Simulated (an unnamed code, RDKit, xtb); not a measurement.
# C3H3FN2O2: ranking a sample of isomers, part 2 of 2

Which of a sample of isomers of C3H3FN2O2 is the most stable in the gas at 298.15 K, and what are its properties? The sample is small against all isomers, and the most stable one of this formula need not be in it.

xtb, the unnamed code and PySCF; isolated molecules. Earlier steps stand in the parts before.

## (7) Vibrations and thermal terms

The lowest few in one piece go on as finalists. In this search the thermal terms come from GFN2-xTB at its own nearest minimum. The first, c471b:

Input file start.xyz:

```xyz
11
c471b
C     -1.232360     2.366495     0.210240
C      0.663334     1.828891     1.452165
C      2.435813     2.735805     1.991479
F     -0.774056     2.287697    -1.062208
N      1.260161     2.976691     1.327689
N      2.563204     1.535788     2.489069
O     -0.531240     1.452447     1.028072
O      1.355704     0.914164     2.120800
H     -1.088970     3.391980     0.582301
H     -2.281660     2.041497     0.247739
H      3.225795     3.478288     2.107968
```

Started as:

```console
$ xtb start.xyz --gfn 2 --ohess tight
```

The log of the run, cut to the lines that bear on the results:

```text
* xtb version 6.7.1
[...]
          :  # basis functions                  35          :
[...]
          :  # electrons                        44          :
[...]
          :  Hamiltonian                  GFN2-xTB          :
[...]
          :  net charge                          0          :
          :  unpaired electrons                  0          :
[...]
   *** convergence criteria satisfied after 11 iterations ***
[...]
   *** GEOMETRY OPTIMIZATION CONVERGED AFTER 9 ITERATIONS ***
[...]
   *** convergence criteria satisfied after 3 iterations ***
[...]
         ::                     SUMMARY                     ::
         :::::::::::::::::::::::::::::::::::::::::::::::::::::
         :: total energy             -26.633244358458 Eh    ::
         :: gradient norm              0.000269961065 Eh/a0 ::
         :: HOMO-LUMO gap              4.369429773543 eV    ::
         ::.................................................::
         :: SCC energy               -26.827439837979 Eh    ::
         :: -> isotropic ES            0.051846403027 Eh    ::
         :: -> anisotropic ES          0.002387998122 Eh    ::
         :: -> anisotropic XC          0.005676367626 Eh    ::
         :: -> dispersion             -0.006926246369 Eh    ::
         :: repulsion energy           0.194195479521 Eh    ::
         :: add. restraining           0.000000000000 Eh    ::
         :: total charge              -0.000000000000 e     ::
         :::::::::::::::::::::::::::::::::::::::::::::::::::::
[...]
        22        2.0000           -0.4331093             -11.7855 (HOMO)
        23                         -0.2725358              -7.4161 (LUMO)
[...]
molecular dipole:
                 x           y           z       tot (Debye)
 q only:       -0.694       0.557       0.199
   full:       -0.867       0.586       0.238       2.729
molecular quadrupole (traceless):
[...]
          | TOTAL ENERGY              -26.633244358458 Eh   |
          | TOTAL ENTHALPY            -26.556252333264 Eh   |
          | TOTAL FREE ENERGY         -26.595483959784 Eh   |
          | GRADIENT NORM               0.000270044897 Eh/α |
[...]
```

## (8) Thermal terms of the finalists

As xtb prints them, at 298.15 K, with its own treatment of low modes:

| label | SMILES | spin | lowest mode (cm⁻¹) | zero-point (kcal/mol) | G − E (kcal/mol) |
| --- | --- | --- | --- | --- | --- |
| c471b | FCOc1ncno1 | singlet | 67 | 43.6 | 23.7 |
| c958a | OCc1noc(F)n1 | singlet | 66 | 43.2 | 23.3 |
| c117b | COc1noc(F)n1 | singlet | 113 | 43.5 | 23.7 |

## (9) Last filter: a higher level

Each finalist gets a single point at CCSD(T)/def2-SVP + MP2/def2-TZVPP - MP2/def2-SVP.

c471b, CCSD(T)/def2-SVP:

Input file input.yaml:

```yaml
crystal:
  periodic: [false, false, false]
  atoms:
    - {symbol: C, position_ang: [-1.232360, 2.366495, 0.210240]}
    - {symbol: C, position_ang: [0.663334, 1.828891, 1.452165]}
    - {symbol: C, position_ang: [2.435813, 2.735805, 1.991479]}
    - {symbol: F, position_ang: [-0.774056, 2.287697, -1.062208]}
    - {symbol: N, position_ang: [1.260161, 2.976691, 1.327689]}
    - {symbol: N, position_ang: [2.563204, 1.535788, 2.489069]}
    - {symbol: O, position_ang: [-0.531240, 1.452447, 1.028072]}
    - {symbol: O, position_ang: [1.355704, 0.914164, 2.120800]}
    - {symbol: H, position_ang: [-1.088970, 3.391980, 0.582301]}
    - {symbol: H, position_ang: [-2.281660, 2.041497, 0.247739]}
    - {symbol: H, position_ang: [3.225795, 3.478288, 2.107968]}
basis:
  gaussian: {orbitals: def2-SVP}
correlation: {method: ccsd_t, frozen_orbitals: {H: 0, F: 1, C: 1, "N": 1, O: 1}}
```

Started as:

```console
$ dft run input.yaml --threads 2 --pin off --max-ram 4350MiB --events-out events.jsonl --progress --plain --runs-dir runs
```

The log of the run, cut to the lines that bear on the results:

```text
Warning: RAYON_NUM_THREADS=2 ignored (pool sized by the plan → 2); use --threads N
Functional definition: HF
  name "HF"
[...]
1271 factors; integrals over basis functions are off by at most 1.3e-3 eV
[...]
mean field -12870.29021255 eV, -472.9744415152 hartree, gradient 1.5e-6 eV, S^2 0.000000; 0 other end points of the search recorded, 0 dependent functions left out
8 core orbitals not correlated: weight in the atoms' cores, before any rotation towards them, 1.000 or more for the frozen orbitals, at most 0.000 for the correlated occupied ones
reference -12870.29021255 eV, -472.9744415152 hartree; 22, 22 occupied and 97, 97 virtual orbitals, 1271 factors
second order -33.96606521 eV of doubles, -0.00000000 eV of singles
cycle   1  -33.58517277 eV  change    3.8e-1 eV  update   1.5e-1
[...]
cycle  10  -34.74296231 eV  change   -4.5e-5 eV  update   1.9e-5
perturbative correction -1.21323221 eV, -0.0445854614 hartree
Total energy: -12906.24640707 eV, -474.2958072919 hartree
```

It took 31 s on 2 threads of Intel Xeon at 2.70GHz, shared host; peak memory 0.96 GiB.

## (10) c471b at MP2/def2-TZVPP

Input file input.yaml:

```yaml
crystal:
  periodic: [false, false, false]
  atoms:
    - symbol: C
      position_ang: [-1.232360, 2.366495, 0.210240]
    - symbol: C
      position_ang: [0.663334, 1.828891, 1.452165]
    - symbol: C
      position_ang: [2.435813, 2.735805, 1.991479]
    - symbol: F
      position_ang: [-0.774056, 2.287697, -1.062208]
    - symbol: "N"
      position_ang: [1.260161, 2.976691, 1.327689]
    - symbol: N
      position_ang: [2.563204, 1.535788, 2.489069]
    - symbol: O
      position_ang: [-0.531240, 1.452447, 1.028072]
    - symbol: O
      position_ang: [1.355704, 0.914164, 2.120800]
    - symbol: H
      position_ang: [-1.088970, 3.391980, 0.582301]
    - symbol: H
      position_ang: [-2.281660, 2.041497, 0.247739]
    - symbol: H
      position_ang: [3.225795, 3.478288, 2.107968]
basis:
  gaussian: {orbitals: def2-TZVPP}
correlation: {method: mp2, frozen_orbitals: {H: 0, F: 1, C: 1, "N": 1, O: 1}}
```

Started as:

```console
$ dft run input.yaml --threads 2 --pin off --max-ram 4350MiB --events-out events.jsonl --progress --plain --runs-dir runs
```

The log of the run:

```text
Warning: RAYON_NUM_THREADS=2 ignored (pool sized by the plan → 2); use --threads N
[... 2 set-up lines as earlier in the session ...]
  exchange = exact_x
  correlation = 0
1853 factors; integrals over basis functions are off by at most 1.1e-3 eV
mean field evaluation 1: about -12880.8827 eV, gradient 4.5e1 eV
mean field evaluation 2: about -12881.4333 eV, gradient 4.5e1 eV
mean field evaluation 4: about -12885.7653 eV, gradient 5.1e0 eV
mean field evaluation 8: about -12885.8502 eV, gradient 4.5e-1 eV
mean field evaluation 16: about -12885.8511 eV, gradient 2.6e-6 eV
mean field -12885.85110111 eV, -473.5462936222 hartree, gradient 2.6e-6 eV, S^2 0.000000; 0 other end points of the search recorded, 0 dependent functions left out
8 core orbitals not correlated: weight in the atoms' cores, before any rotation towards them, 1.000 or more for the frozen orbitals, at most 0.000 for the correlated occupied ones
reference -12885.85110111 eV, -473.5462936222 hartree; 22, 22 occupied and 260, 260 virtual orbitals, 1853 factors
second order -42.71061356 eV of doubles, -0.00000000 eV of singles
Total energy: -12928.56171467 eV, -475.1158797202 hartree
```

Run time: 11 s. Hardware: 2 threads of Intel Xeon at 2.70GHz, shared host; peak memory 0.88 GiB.

## (11) c958a at CCSD(T)/def2-SVP

Input file input.yaml:

```yaml
crystal:
  periodic: [false, false, false]
  atoms:
    - {symbol: C, position_ang: [-1.249900, 0.747966, -1.411422]}
    - {symbol: C, position_ang: [-0.700296, 1.751300, -0.441600]}
    - {symbol: C, position_ang: [-0.157002, 2.578049, 1.364931]}
    - {symbol: F, position_ang: [0.099694, 2.880942, 2.597796]}
    - {symbol: N, position_ang: [-0.211600, 2.914946, -0.783299]}
    - {symbol: "N", position_ang: [-0.684077, 1.492767, 0.914244]}
    - {symbol: O, position_ang: [-0.750331, -0.537600, -1.154794]}
    - {symbol: O, position_ang: [0.154029, 3.485151, 0.455002]}
    - {symbol: H, position_ang: [-0.890140, -0.721038, -0.214010]}
    - {symbol: H, position_ang: [-2.357741, 0.789679, -1.354425]}
    - {symbol: H, position_ang: [-0.961437, 1.039220, -2.431337]}
basis:
  gaussian: {orbitals: def2-SVP}
correlation: {method: ccsd_t, frozen_orbitals: {H: 0, F: 1, C: 1, "N": 1, O: 1}}
```

Started as:

```console
$ dft run input.yaml --threads 2 --pin off --max-ram 4350MiB --events-out events.jsonl --progress --plain --runs-dir runs
```

The log of the run, cut to the lines that bear on the results:

```text
Warning: RAYON_NUM_THREADS=2 ignored (pool sized by the plan → 2); use --threads N
[... 2 set-up lines as earlier in the session ...]
[...]
1272 factors; integrals over basis functions are off by at most 1.3e-3 eV
[...]
mean field -12870.12138305 eV, -472.9682371454 hartree, gradient 1.4e-6 eV, S^2 0.000000; 0 other end points of the search recorded, 0 dependent functions left out
8 core orbitals not correlated: weight in the atoms' cores, before any rotation towards them, 1.000 or more for the frozen orbitals, at most 0.000 for the correlated occupied ones
reference -12870.12138305 eV, -472.9682371454 hartree; 22, 22 occupied and 97, 97 virtual orbitals, 1272 factors
second order -34.12420275 eV of doubles, -0.00000000 eV of singles
cycle   1  -33.73300968 eV  change    3.9e-1 eV  update   1.5e-1
[...]
cycle  11  -34.86671307 eV  change    2.6e-5 eV  update   8.1e-6
perturbative correction -1.21882601 eV, -0.0447910298 hartree
Total energy: -12906.20692213 eV, -474.2943562471 hartree
```

Wall time 31 s (2 threads of Intel Xeon at 2.70GHz, shared host); peak memory 0.96 GiB.

## (12) Free energies and the winner

Energies in kcal/mol from c471b; G adds the thermal terms to the CCSD(T)/def2-SVP + MP2/def2-TZVPP - MP2/def2-SVP energy. The columns left of the relaxed level are at the tight-binding geometries.

```csv
label,SMILES,spin,GFN2-xTB,HF/STO-3G,r2SCAN-D4/def2-SVP,B3LYP-D3(BJ)/def2-SVP,HF/def2-SVP,MP2/def2-SVP,CCSD(T)/def2-SVP + MP2/def2-TZVPP - MP2/def2-SVP,G,share at equilibrium,T1
c471b,FCOc1ncno1,singlet,0.0,0.0,0.0,0.0,0.0,0.0,0.0,0.0,74.8 %,0.016
c958a,OCc1noc(F)n1,singlet,8.6,5.4,1.6,1.9,3.9,0.2,1.0,0.6,25.2 %,0.016
c117b,COc1noc(F)n1,singlet,-0.5,-1.1,1.5,2.5,4.4,4.3,5.4,5.5,< 0.1 %,0.016
```

Lowest found: c471b, `FCOc1ncno1`, a singlet. Bond lengths: C1–F4 1.355 Å, C2–N5 1.300 Å, C3–N5 1.371 Å, C3–N6 1.305 Å, C1–O7 1.413 Å, C2–O7 1.322 Å, C2–O8 1.328 Å, N6–O8 1.407 Å, C1–H9 1.100 Å, C1–H10 1.099 Å, C3–H11 1.090 Å. Some angles: F4–C1–O7 109.8°, C2–N5–C3 101.1°, N5–C2–O7 129.5°, N5–C2–O8 114.7°, O7–C2–O8 115.9°, N5–C3–N6 115.4°, C3–N6–O8 102.9°, C1–O7–C2 116.7°, C2–O8–N6 106.0°, F4–C1–H9 109.1°.

```xyz
11

C    -1.2324    2.3665    0.2102
C     0.6633    1.8289    1.4522
C     2.4358    2.7358    1.9915
F    -0.7741    2.2877   -1.0622
N     1.2602    2.9767    1.3277
N     2.5632    1.5358    2.4891
O    -0.5312    1.4524    1.0281
O     1.3557    0.9142    2.1208
H    -1.0890    3.3920    0.5823
H    -2.2817    2.0415    0.2477
H     3.2258    3.4783    2.1080
```

## (13) Outcome

This closing draws on all 2 parts.

| quantity | value |
| --- | --- |
| lowest structure found | FCOc1ncno1, singlet |
| next finalist | OCc1noc(F)n1, singlet, 0.6 kcal/mol higher in G |
| share at equilibrium, among the finalists | 74.8 % |
| funnel | 8 starts, 8 minima at GFN2-xTB, 10 screening runs, 3 relaxed, 3 ranked |

In words: `FCOc1ncno1` comes out lowest. Its margin of 0.6 kcal/mol is inside the likely error of CCSD(T)/def2-SVP + MP2/def2-TZVPP - MP2/def2-SVP with harmonic terms (about 1.5 kcal/mol), so the order of the first two is not settled. r2SCAN-D4/def2-SVP, B3LYP-D3(BJ)/def2-SVP, HF/def2-SVP and MP2/def2-SVP already put its bonding pattern lowest among the structures in one piece; GFN2-xTB and HF/STO-3G favour the singlet COc1noc(F)n1. One minimum inside the window was never screened. Lowest found is not proven lowest: the search is finite, and each finalist counts with one conformer. Only 4 drawn patterns were tried, so whole families of isomers are missing, and the result ranks this sample alone.
